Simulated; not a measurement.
# InTe3: candidate structures, part 2 of 4

Aim: relax 2 candidate structures of InTe3 by the same steps and rank them by energy.

DFT PBE, scalar-relativistic, plane waves, PAW. The steps go on from the part before.

## Step 3: Rough relaxation on the coarse mesh (candidate A)

The input, input.yaml:

```yaml
crystal:
  lattice:
    - [7.9687414749, 0.0, 0.0]
    - [-3.9843707374, 6.9011325534, 0.0]
    - [0.0, 0.0, 4.5141325547]
  atoms:
    - { symbol: In, position: [0.3333333333, 0.6666666667, 0.25] }
    - { symbol: In, position: [0.6666666667, 0.3333333333, 0.75] }
    - { symbol: Te, position: [0.38506, 0.29878, 0.25] }
    - { symbol: Te, position: [0.08628, 0.38506, 0.75] }
    - { symbol: Te, position: [0.70122, 0.08628, 0.25] }
    - { symbol: Te, position: [0.61494, 0.70122, 0.75] }
    - { symbol: Te, position: [0.91372, 0.61494, 0.25] }
    - { symbol: Te, position: [0.29878, 0.91372, 0.75] }
basis:
  ecutwfc: 420
kpoints:
  mp_grid: { grid: [3, 3, 4] }
hamiltonian:
  xc: pbe
scf:
  occupations: { method: gaussian, width: 0.1 }
  lower_state_search: "off"
output:
  forces: true
  stress: true
  eigenvalues: true
relax:
  adjacent_minimum: "off"
  f_tol: 0.04
  max_steps: 70
  cell: { stress_tol: 0.4 }
```

The log of the run:

```text
Warning: RAYON_NUM_THREADS=1 ignored (pool sized by the plan → 1); use --threads N
Engine: dft, aarch64-unknown-linux-gnu
Pseudopotentials: kind: paw
Pseudopotential: In, paw, valence charge 13, recommended cutoff 420 eV (normal), In.paw
Pseudopotential: Te, paw, valence charge 16, recommended cutoff 420 eV (normal), Te.paw
Functional definition: PBE
  parameter kappa = 0.804
  parameter beta = 0.06672455060314922
  exchange = pbe_x(kappa = kappa, mu = beta*pi^2/3)
  correlation = pbe_c(beta = beta)
Crystal: 8 atoms, lattice volume = 248.247 Å³
Basis set: ecut = 420 eV, 4809 PW (Γ), exchange–correlation on 108×108×64 points (8 copies of the dense FFT grid, shifted against one another)
Bands: 74, of which v1, the nominal top of the filled ones, is band 61 counted from 1 (60 counted from 0)
Symmetry: 12 space group operations
Space group: P63/m (ITA 176), of the structure as read, at distance tolerance 6.3e-5 Å
k-points: 9 of 36
Non-local potential: In, projectors of the file, l = 0: 2, l = 1: 2, l = 2: 2, l = 3: 2
Non-local potential: Te, projectors of the file, l = 0: 2, l = 1: 2, l = 2: 2, l = 3: 2
PAW form: soft (Blöchl's): semilocal exchange-correlation on the pseudo side does not see the compensation charge
PAW one-centre angular grid: In, 590 points (default); XC on 64 Gauss nodes
PAW one-centre angular grid: Te, 590 points (default); XC on 64 Gauss nodes
Initial density: superposition of atomic densities (neutral atoms: chi_scale 0, normalization atom), corrected by the library's trained network
Initial wavefunctions: pseudopotential atomic-orbital guess
Functional: x = pbe(κ = 0.804, μ = 0.2195149727645171), c = pbe(β = 0.06672455060314922)
SCF iter   1: F=—  HF=-53072.916360 eV  |F-HF|=—  |Δ(HF+E_count)|=         —  Δρ=1.83e-3  dr2=1.25e-2  ethr=1.77e-3  ⟨swp⟩=6.9  Hψ=2632  notcnv=0  defer=6
preconditioner: auto → LDOS  [metal: Δε(μ)=0.043 eV  Ē_g=11.332 eV  σ=0.100 eV  W_gap=0.24  n_scr=68 (ndim 8)  ℏωp=18.6 eV  f_vac=0.057  D(μ)=14.09/eV (n_scr^D=142)  β→1.0]
SCF iter   2: F=—  HF=-53072.910528 eV  |F-HF|=—  |Δ(HF+E_count)|=   5.83e-3  Δρ=1.06e-3  dr2=3.58e-3  ethr=1.03e-5  ⟨swp⟩=2.0  Hψ=1328  notcnv=0  defer=14
SCF iter   3: F=—  HF=-53072.909670 eV  |F-HF|=—  |Δ(HF+E_count)|=   8.59e-4  Δρ=5.24e-4  dr2=8.33e-4  ethr=2.93e-6  ⟨swp⟩=2.0  Hψ=1188  notcnv=0  defer=14
SCF iter   4: F=—  HF=-53072.909493 eV  |F-HF|=—  |Δ(HF+E_count)|=   1.77e-4  Δρ=2.17e-4  dr2=2.04e-4  ethr=6.83e-7  ⟨swp⟩=2.3  Hψ=1176  notcnv=0  defer=14
SCF iter   5: F=—  HF=-53072.909436 eV  |F-HF|=—  |Δ(HF+E_count)|=   5.66e-5  Δρ=7.24e-5  dr2=2.44e-5  ethr=1.67e-7  ⟨swp⟩=2.8  Hψ=1135  notcnv=0  defer=14
SCF iter   6: F=—  HF=-53072.909458 eV  |F-HF|=—  |Δ(HF+E_count)|=   2.21e-5  Δρ=1.45e-5  dr2=6.92e-7  ethr=2.00e-8  ⟨swp⟩=3.0  Hψ=1231  notcnv=0  defer=14
SCF iter   7: F=-53072.909458 eV  HF=-53072.909458 eV  |F-HF|=6.91e-8  |Δ(HF+E_count)|=   4.31e-9  Δρ=6.07e-6  dr2=8.04e-8  ethr=8.20e-11  ⟨swp⟩=11.7  Hψ=3246  notcnv=0
SCF 1 converged in 7 iterations: F = -53072.909458 eV  dr2 = 8.04e-8
relax step   1: F+E_penalty+E_count = -53072.90945802 eV  Δ(F+E_penalty+E_count) = +0.000e0 eV  max|allowed force component| = 7.655e-1 eV/Å  Δτ_max = 0.0000 Å  P = +1.617 GPa  Ω = 248.247 Å³  (7 SCF iters, dr2 threshold 1.00e-7 eV, accepted)
Crystal: 8 atoms, lattice volume = 248.905 Å³
Basis set: ecut = 420 eV, 4869 PW (Γ), exchange–correlation on 108×108×64 points (8 copies of the dense FFT grid, shifted against one another)
Initial density: handed on by an earlier stage of this run
Initial wavefunctions: those handed on with the density
iter 1 solved again at ethr=4.89e-5 eV; its pass at ethr=3.10e-3 eV (dr2=5.97e-2 eV) is discarded
SCF iter   1: F=—  HF=-53073.967594 eV  |F-HF|=—  |Δ(HF+E_count)|=         —  Δρ=5.21e-3  dr2=6.08e-2  ethr=4.89e-5  ⟨swp⟩=2.1  Hψ=3320  notcnv=0
preconditioner: auto → LDOS  [insulator: Δε(μ)=0.125 eV  Ē_g=11.235 eV  σ=0.100 eV  W_gap=0.59  n_scr=68 (ndim 8)  ℏωp=18.5 eV  f_vac=0.025  D(μ)=5.86/eV (n_scr^D=32)  ε∞_Penn≈3.7  β→1.0]
SCF iter   2: F=—  HF=-53073.962913 eV  |F-HF|=—  |Δ(HF+E_count)|=   4.68e-3  Δρ=2.57e-3  dr2=2.44e-2  ethr=4.89e-5  ⟨swp⟩=2.0  Hψ=1330  notcnv=0
SCF iter   3: F=—  HF=-53073.956489 eV  |F-HF|=—  |Δ(HF+E_count)|=   6.42e-3  Δρ=7.80e-4  dr2=1.53e-3  ethr=2.00e-5  ⟨swp⟩=2.0  Hψ=1219  notcnv=0
SCF iter   4: F=—  HF=-53073.956215 eV  |F-HF|=—  |Δ(HF+E_count)|=   2.74e-4  Δρ=1.52e-4  dr2=5.96e-5  ethr=1.25e-6  ⟨swp⟩=2.0  Hψ=1219  notcnv=0
SCF iter   5: F=—  HF=-53073.956292 eV  |F-HF|=—  |Δ(HF+E_count)|=   7.72e-5  Δρ=4.88e-5  dr2=4.92e-6  ethr=4.89e-8  ⟨swp⟩=3.0  Hψ=1224  notcnv=0
SCF iter   6: F=-53073.956294 eV  HF=-53073.956294 eV  |F-HF|=1.76e-7  |Δ(HF+E_count)|=   1.60e-6  Δρ=9.46e-6  dr2=1.52e-7  ethr=6.56e-10  ⟨swp⟩=8.9  Hψ=3076  notcnv=0
SCF 2 converged in 6 iterations: F = -53073.956294 eV  dr2 = 1.52e-7
relax step   2: F+E_penalty+E_count = -53073.95629386 eV  Δ(F+E_penalty+E_count) = -1.047e0 eV  max|allowed force component| = 7.330e-1 eV/Å  Δτ_max = 0.1960 Å  P = -0.729 GPa  Ω = 248.905 Å³  energy of the carried Pulay correction = -1.258e-4 eV  (6 SCF iters, dr2 threshold 8.00e-7 eV, accepted)
Crystal: 8 atoms, lattice volume = 248.592 Å³
Basis set: ecut = 420 eV, 4905 PW (Γ), exchange–correlation on 108×108×64 points (8 copies of the dense FFT grid, shifted against one another)
iter 1 solved again at ethr=1.03e-4 eV; its pass at ethr=3.10e-3 eV (dr2=1.26e-1 eV) is discarded
SCF iter   1: F=—  HF=-53074.612516 eV  |F-HF|=—  |Δ(HF+E_count)|=         —  Δρ=5.23e-3  dr2=1.26e-1  ethr=1.03e-4  ⟨swp⟩=2.4  Hψ=3263  notcnv=0
preconditioner: auto → Kerker (q_TF=auto, 2.423 Å⁻¹)  [metal: Δε(μ)=0.041 eV  Ē_g=11.166 eV  σ=0.100 eV  W_gap=0.23  n_scr=68 (ndim 8)  ℏωp=18.5 eV  f_vac=0.004  D(μ)=10.95/eV (n_scr^D=98)]
SCF iter   2: F=—  HF=-53074.593034 eV  |F-HF|=—  |Δ(HF+E_count)|=   1.95e-2  Δρ=2.82e-3  dr2=3.87e-2  ethr=1.03e-4  ⟨swp⟩=1.9  Hψ=1063  notcnv=0
SCF iter   3: F=—  HF=-53074.587615 eV  |F-HF|=—  |Δ(HF+E_count)|=   5.42e-3  Δρ=5.43e-4  dr2=2.16e-3  ethr=3.17e-5  ⟨swp⟩=3.0  Hψ=1222  notcnv=0
SCF iter   4: F=—  HF=-53074.587507 eV  |F-HF|=—  |Δ(HF+E_count)|=   1.08e-4  Δρ=1.85e-4  dr2=2.92e-4  ethr=1.77e-6  ⟨swp⟩=2.0  Hψ=761  notcnv=0
SCF iter   5: F=—  HF=-53074.587579 eV  |F-HF|=—  |Δ(HF+E_count)|=   7.20e-5  Δρ=7.08e-5  dr2=5.03e-5  ethr=2.39e-7  ⟨swp⟩=2.0  Hψ=790  notcnv=0
SCF iter   6: F=—  HF=-53074.587581 eV  |F-HF|=—  |Δ(HF+E_count)|=   2.31e-6  Δρ=2.78e-5  dr2=5.31e-6  ethr=4.13e-8  ⟨swp⟩=2.0  Hψ=786  notcnv=0
SCF iter   7: F=-53074.587582 eV  HF=-53074.587582 eV  |F-HF|=1.27e-9  |Δ(HF+E_count)|=   1.03e-6  Δρ=1.36e-5  dr2=6.40e-7  ethr=6.56e-10  ⟨swp⟩=8.4  Hψ=3053  notcnv=0
SCF 3 converged in 7 iterations: F = -53074.587582 eV  dr2 = 6.40e-7
relax step   3: F+E_penalty+E_count = -53074.58758204 eV  Δ(F+E_penalty+E_count) = -6.313e-1 eV  max|allowed force component| = 2.462e-1 eV/Å  Δτ_max = 0.1922 Å  P = -1.081 GPa  Ω = 248.592 Å³  energy of the carried Pulay correction = -6.605e-5 eV  (7 SCF iters, dr2 threshold 8.00e-7 eV, accepted)
[... from here on, the SCF cycles and remarks between the steps are left out ...]
relax step   4: F+E_penalty+E_count = -53074.66051688 eV  Δ(F+E_penalty+E_count) = -7.293e-2 eV  max|allowed force component| = 1.348e-1 eV/Å  Δτ_max = 0.0952 Å  P = -0.271 GPa  Ω = 247.664 Å³  energy of the carried Pulay correction = +1.119e-4 eV  (7 SCF iters, dr2 threshold 8.00e-7 eV, accepted)
relax step   5: F+E_penalty+E_count = -53074.67854646 eV  Δ(F+E_penalty+E_count) = -1.803e-2 eV  max|allowed force component| = 1.127e-1 eV/Å  Δτ_max = 0.0155 Å  P = -0.430 GPa  Ω = 248.014 Å³  energy of the carried Pulay correction = +4.463e-5 eV  (5 SCF iters, dr2 threshold 8.00e-7 eV, accepted)
relax step   6: F+E_penalty+E_count = -53074.73732613 eV  Δ(F+E_penalty+E_count) = -5.878e-2 eV  max|allowed force component| = 1.536e-1 eV/Å  Δτ_max = 0.0637 Å  P = -0.754 GPa  Ω = 249.995 Å³  energy of the carried Pulay correction = -3.335e-4 eV  (6 SCF iters, dr2 threshold 8.00e-7 eV, accepted)
relax step   7: F+E_penalty+E_count = -53074.75920702 eV  Δ(F+E_penalty+E_count) = -2.188e-2 eV  max|allowed force component| = 9.522e-2 eV/Å  Δτ_max = 0.0285 Å  P = -0.608 GPa  Ω = 250.004 Å³  energy of the carried Pulay correction = -3.351e-4 eV  (5 SCF iters, dr2 threshold 8.00e-7 eV, accepted)
relax step   8: F+E_penalty+E_count = -53074.81067430 eV  Δ(F+E_penalty+E_count) = -5.147e-2 eV  max|allowed force component| = 6.158e-2 eV/Å  Δτ_max = 0.1073 Å  P = +0.250 GPa  Ω = 245.394 Å³  energy of the carried Pulay correction = +5.506e-4 eV  (6 SCF iters, dr2 threshold 8.00e-7 eV, accepted)
relax step   9: F+E_penalty+E_count = -53074.92498763 eV  Δ(F+E_penalty+E_count) = -1.143e-1 eV  max|allowed force component| = 1.366e-1 eV/Å  Δτ_max = 0.1940 Å  P = +0.389 GPa  Ω = 246.999 Å³  energy of the carried Pulay correction = +2.400e-4 eV  (7 SCF iters, dr2 threshold 2.37e-7 eV, accepted)
relax step  10: F+E_penalty+E_count = -53075.06386049 eV  Δ(F+E_penalty+E_count) = -1.389e-1 eV  max|allowed force component| = 7.996e-2 eV/Å  Δτ_max = 0.1952 Å  P = -0.013 GPa  Ω = 251.190 Å³  energy of the carried Pulay correction = -5.598e-4 eV  (6 SCF iters, dr2 threshold 8.00e-7 eV, accepted)
relax step  11: F+E_penalty+E_count = -53075.11879306 eV  Δ(F+E_penalty+E_count) = -5.493e-2 eV  max|allowed force component| = 2.078e-2 eV/Å  Δτ_max = 0.1499 Å  P = +0.028 GPa  Ω = 253.081 Å³  energy of the carried Pulay correction = -9.150e-4 eV  (6 SCF iters, dr2 threshold 8.00e-7 eV, accepted)
Basis set: ecut = 420 eV, 4911 PW (Γ), exchange–correlation on 120×120×60 points (8 copies of the dense FFT grid, shifted against one another)
Initial wavefunctions: pseudopotential atomic-orbital guess (no wavefunctions were taken with the density)
iter 1 solved again at ethr=2.22e-7 eV; its pass at ethr=3.10e-3 eV (dr2=2.71e-4 eV) is discarded
SCF iter   1: F=—  HF=-53075.117028 eV  |F-HF|=—  |Δ(HF+E_count)|=         —  Δρ=2.70e-4  dr2=5.52e-6  ethr=2.22e-7  ⟨swp⟩=3.4  Hψ=4357  notcnv=0
preconditioner: auto → Resta (q_TF=auto, 2.416 Å⁻¹)  ε∞=3.7  [insulator: Δε(μ)=0.106 eV  Ē_g=11.200 eV  σ=0.100 eV  W_gap=0.54  n_scr=68 (ndim 8)  ℏωp=18.4 eV  f_vac=0.005  D(μ)=5.48/eV (n_scr^D=32)  ε∞_Penn≈3.7]
SCF iter   2: F=—  HF=-53075.118914 eV  |F-HF|=—  |Δ(HF+E_count)|=   1.89e-3  Δρ=1.36e-4  dr2=1.37e-6  ethr=4.52e-9  ⟨swp⟩=2.0  Hψ=858  notcnv=0
SCF iter   3: F=—  HF=-53075.119570 eV  |F-HF|=—  |Δ(HF+E_count)|=   6.56e-4  Δρ=6.50e-6  dr2=6.29e-9  ethr=1.12e-9  ⟨swp⟩=2.0  Hψ=885  notcnv=0
iter 4 did not close the SCF: its close was put off for the readings that it lacked (scf_convergence_deferred on its scf_iter line)
SCF iter   4: F=-53075.119571 eV  HF=-53075.119571 eV  |F-HF|=4.34e-9  |Δ(HF+E_count)|=   1.32e-6  Δρ=6.57e-7  dr2=5.65e-10  ethr=5.16e-12  ⟨swp⟩=2.1  Hψ=1209  notcnv=0
iter 5 did not close the SCF: its close was put off for the readings that it lacked (scf_convergence_deferred on its scf_iter line)
SCF iter   5: F=-53075.119571 eV  HF=-53075.119571 eV  |F-HF|=2.18e-11  |Δ(HF+E_count)|=   4.37e-9  Δρ=1.06e-7  dr2=4.47e-11  ethr=1.00e-12  ⟨swp⟩=2.8  Hψ=1152  notcnv=0
SCF iter   6: F=-53075.119571 eV  HF=-53075.119571 eV  |F-HF|=2.18e-11  |Δ(HF+E_count)|=  2.18e-11  Δρ=4.53e-8  dr2=9.44e-12  ethr=1.00e-12  ⟨swp⟩=4.1  Hψ=1856  notcnv=0
SCF 12 converged in 6 iterations: F = -53075.119571 eV  dr2 = 9.44e-12
relax step  12: F+E_penalty+E_count = -53075.11957142 eV  Δ(F+E_penalty+E_count) = -7.784e-4 eV  max|allowed force component| = 2.071e-2 eV/Å  Δτ_max = 0.0000 Å  P = +0.021 GPa  Ω = 253.081 Å³  stress off target by 5.27e-2 GPa  SCF on the basis re-selected at this cell (its energy is not comparable with the rows above)  (6 SCF iters)
basis re-selected at this cell: Δ(F+E_penalty+E_count) = -7.784e-4 eV, ΔP = -0.008 GPa vs the last step (what re-selecting the basis moved, of the pressure what is left beyond the Pulay correction that the steps carried, after the strain that the cell walked since its last selection, with what the two solves' SCF thresholds leave and, on support functions, any second-order correction that the steps lacked; it is no measure of the basis error at this ecutwfc). The dense FFT grid was sized anew with the basis: this SCF ran on 60×60×30 points, the steps before it on 54×54×32, so part of this shift can come from that change (see relax.cell in the input reference). This SCF's stress stands 5.27e-2 GPa from its target on what of the cell is left free (relax.cell.stress_tol is 4.00e-1 GPa) and its largest allowed force component is 2.07e-2 eV/Å (relax.f_tol is 4.00e-2 eV/Å): within both
SCF converged after 6 iterations
Free energy (F): -53075.119571 eV
Harris-Foulkes:  -53075.119571 eV  (|F-HF|=2.18e-11)
Internal energy: -53075.092173 eV  (E = F + TS)
E sigma→0 (E₀):  -53075.105872 eV
Entropy (-TS):   -0.027398 eV (-3.425 meV/atom)
Fermi energy:    9.072472 eV
--- Per-component energies (eV) ---
  E_band       = -1618.042921
  E_kinetic    = 1560.774089
  E_local      = -9597.299903  (includes V_loc(G=0)·N_el)
  E_nonlocal   = -1129.936663
  E_hartree    = 5622.390855
  E_xc         = -1174.959409
  E_vxc        = -820.888077  (∫ρ·V_xc dr)
  E_paw        = -36276.900382  (= ΣΔE_a)
  E_vpaw       = -2875.473192  (= ΣTr[D̂ρ^β])
  E_aug_tail   = -0.001099  (compensation charges beyond the density's cutoff)
  E_ewald      = -12079.159660
  E_smearing   = -0.027398  (= −TS)
  E_closure    = 0.000000  (closes the sum)
  Σ components = -53075.119571   (vs F -53075.119571, Δ=0.00e0)
--- Forces (eV/Å), atoms counted from 1 ---
  atom   1  In     0.00000000    -0.00000000     0.00000000
  atom   2  In     0.00000000     0.00000000    -0.00000000
  atom   3  Te    -0.00689667    -0.01993127     0.00000000
  atom   4  Te     0.01381265    -0.01593832     0.00000000
  atom   5  Te     0.02070932     0.00399295     0.00000000
  atom   6  Te     0.00689667     0.01993127    -0.00000000
  atom   7  Te    -0.01381265     0.01593832    -0.00000000
  atom   8  Te    -0.02070932    -0.00399295    -0.00000000
  max |Σ_I F_I| component: 3.47e-18 eV/Å
--- Stress (GPa, compression-positive) ---
        0.052736       0.000000       0.000000
       -0.000000       0.052736       0.000000
        0.000000       0.000000      -0.043754
  P = ⅓ Tr σ = 0.0206 GPa (0.206 kbar)
--- Band table (eV; the first three rows and the last of 9) ---
  k-point 0: bands = ["-28.0593", "-28.0458", "-28.0458", "-28.0430", "-28.0392", "-28.0392", "-28.0313", "-28.0313", "-28.0278", "-28.0163", "-28.0163", "-27.9979", "-27.9800", "-27.9778", "-27.9778", "-27.9686", "-27.9686", "-27.9645", "-27.9613", "-27.9542", "-27.9542", "-27.9453", "-27.9418", "-27.9418", "-27.9395", "-27.9395", "-27.9370", "-27.9326", "-27.9326", "-27.9315", "-5.2279", "-5.2279", "-5.2117", "-5.2117", "-5.1934", "-5.1897", "-5.1897", "-5.1897", "-5.1879", "-5.1879", "-3.8652", "-2.6975", "-2.6975", "-1.3068", "-1.3068", "-0.9557", "2.8667", "4.7062", "5.6836", "5.7199", "6.0711", "6.0711", "6.5278", "6.5278", "7.0674", "7.0674", "8.0784", "8.0784", "8.5762", "8.9148", "8.9148", "9.0348", "9.3142", "9.3142", "10.4520", "11.3139", "12.3365", "12.3760", "12.3760", "12.7179", "12.7179", "12.8441", "12.9940", "14.2373"]
  k-point 1: bands = ["-28.0519", "-28.0430", "-28.0430", "-28.0400", "-28.0375", "-28.0375", "-28.0306", "-28.0306", "-28.0293", "-28.0206", "-28.0206", "-28.0107", "-27.9788", "-27.9788", "-27.9737", "-27.9715", "-27.9715", "-27.9627", "-27.9608", "-27.9508", "-27.9508", "-27.9438", "-27.9426", "-27.9426", "-27.9407", "-27.9380", "-27.9380", "-27.9334", "-27.9330", "-27.9330", "-5.2338", "-5.2338", "-5.2162", "-5.2162", "-5.2060", "-5.2060", "-5.2010", "-5.2010", "-5.1679", "-5.1643", "-3.4428", "-2.3492", "-2.3492", "-1.2456", "-1.2456", "-1.2090", "3.2486", "3.3996", "4.5359", "4.5359", "5.8718", "5.9013", "5.9013", "6.1885", "7.4061", "7.4314", "7.4314", "7.9834", "7.9834", "8.1452", "8.8599", "8.8599", "9.8296", "10.3351", "10.3351", "10.7209", "12.4997", "12.4997", "12.8028", "13.2771", "13.2771", "13.9473", "14.7059", "14.7059"]
  k-point 2: bands = ["-28.0369", "-28.0369", "-28.0369", "-28.0369", "-28.0339", "-28.0339", "-28.0329", "-28.0329", "-28.0285", "-28.0285", "-28.0285", "-28.0285", "-27.9767", "-27.9767", "-27.9767", "-27.9767", "-27.9668", "-27.9668", "-27.9514", "-27.9514", "-27.9457", "-27.9457", "-27.9457", "-27.9457", "-27.9380", "-27.9380", "-27.9349", "-27.9349", "-27.9349", "-27.9349", "-5.2431", "-5.2431", "-5.2431", "-5.2431", "-5.2043", "-5.2043", "-5.2043", "-5.2043", "-5.1412", "-5.1412", "-2.3128", "-2.3128", "-1.5886", "-1.5886", "-1.5886", "-1.5886", "3.6407", "3.6407", "4.2273", "4.2273", "4.2273", "4.2273", "5.0204", "5.0204", "7.6684", "7.6684", "8.3510", "8.3510", "8.3510", "8.3510", "9.5894", "9.5894", "9.5894", "9.5894", "10.1946", "10.1946", "11.9722", "11.9722", "11.9722", "11.9722", "12.4908", "12.4908", "16.0339", "16.0339"]
  k-point 8: bands = ["-28.0370", "-28.0370", "-28.0369", "-28.0369", "-28.0337", "-28.0337", "-28.0331", "-28.0331", "-28.0285", "-28.0285", "-28.0284", "-28.0284", "-27.9768", "-27.9768", "-27.9756", "-27.9756", "-27.9681", "-27.9681", "-27.9510", "-27.9510", "-27.9460", "-27.9460", "-27.9454", "-27.9454", "-27.9368", "-27.9368", "-27.9361", "-27.9361", "-27.9349", "-27.9349", "-5.2431", "-5.2431", "-5.2421", "-5.2421", "-5.2055", "-5.2055", "-5.2053", "-5.2053", "-5.1407", "-5.1407", "-2.0192", "-2.0192", "-1.9356", "-1.9356", "-1.6090", "-1.6090", "3.1258", "3.1258", "4.4385", "4.4385", "5.5983", "5.5983", "6.1082", "6.1082", "6.6461", "6.6461", "6.7626", "6.7626", "7.7694", "7.7694", "8.2400", "8.2400", "9.3853", "9.3853", "11.2956", "11.2956", "12.6500", "12.6500", "13.5504", "13.5504", "14.7114", "14.7114", "15.6332", "15.6332"]
--- Relaxed structure (11 steps of the walk, 11 accepted, 1 SCFs on fresh bases) ---
  F+E_penalty+E_count = -53075.11957142 eV   max|allowed force component| = 2.071e-2 eV/Å   (the final SCF, on the basis selected at the relaxed cell)
  cell:  # Å, volume = 253.0806 Å³
    - [8.297307682183682, -3.005776902110892e-11, 6.349050278639073e-33]
    - [-4.14865384106581, 7.185679235801876, -7.545079082040603e-33]
    - [2.9510645410656544e-33, -3.688830676332068e-33, 4.24476627569046]
  atoms:
    - { symbol: In, position: [0.33333333333333337, 0.6666666666666669, 0.25] }
    - { symbol: In, position: [0.6666666666666667, 0.33333333333333337, 0.7500000000000001] }
    - { symbol: Te, position: [0.3390116096593778, 0.1732869694665198, 0.25] }
    - { symbol: Te, position: [0.1657246401928581, 0.33901160965937793, 0.7500000000000001] }
    - { symbol: Te, position: [0.8267130305334802, 0.165724640192858, 0.25] }
    - { symbol: Te, position: [0.6609883903406222, 0.8267130305334801, 0.7500000000000001] }
    - { symbol: Te, position: [0.8342753598071417, 0.6609883903406221, 0.25] }
    - { symbol: Te, position: [0.17328696946651986, 0.834275359807142, 0.7500000000000001] }
```

It took 2.5 min on 1 thread of an Arm CPU, shared host; peak memory 0.56 GiB.

Relaxation path:

| step | E - E(step 1) (eV/cell) | largest force component (eV/Å) | pressure (GPa) | volume (Å³) |
| --- | --- | --- | --- | --- |
| 1 | 0.0000 | 0.7655 | 1.62 | 248.25 |
| 2 | -1.0468 | 0.7330 | -0.73 | 248.91 |
| 3 | -1.6781 | 0.2462 | -1.08 | 248.59 |
| 4 | -1.7511 | 0.1348 | -0.27 | 247.66 |
| 5 | -1.7691 | 0.1127 | -0.43 | 248.01 |
| 6 | -1.8279 | 0.1536 | -0.75 | 250.00 |
| 7 | -1.8497 | 0.0952 | -0.61 | 250.00 |
| 8 | -1.9012 | 0.0616 | 0.25 | 245.39 |
| 9 | -2.0155 | 0.1366 | 0.39 | 247.00 |
| 10 | -2.1544 | 0.0800 | -0.01 | 251.19 |
| 11 | -2.2093 | 0.0208 | 0.03 | 253.08 |
| 12 | -2.2101 | 0.0207 | 0.02 | 253.08 |

Step 1 is the start. Step 12 repeats the geometry before it on a plane-wave basis chosen anew for that cell, so its energy need not be comparable with the rows above.

|  | before | after | change |
| --- | --- | --- | --- |
| a (Å) | 7.969 | 8.297 | +4.1 % |
| b (Å) | 7.969 | 8.297 | +4.1 % |
| c (Å) | 4.514 | 4.245 | -6.0 % |
| volume (Å³/atom) | 31.03 | 31.64 | +1.9 % |
| shortest distance (Å) | 3.096 | 3.170 | +2.4 % |
| space group (0.01 Å) | P6_3/m | P6_3/m | same |

Forces and stress were held to the start's 12 operations: a distortion of lower symmetry was not tested.

[end of part 2 of 4]
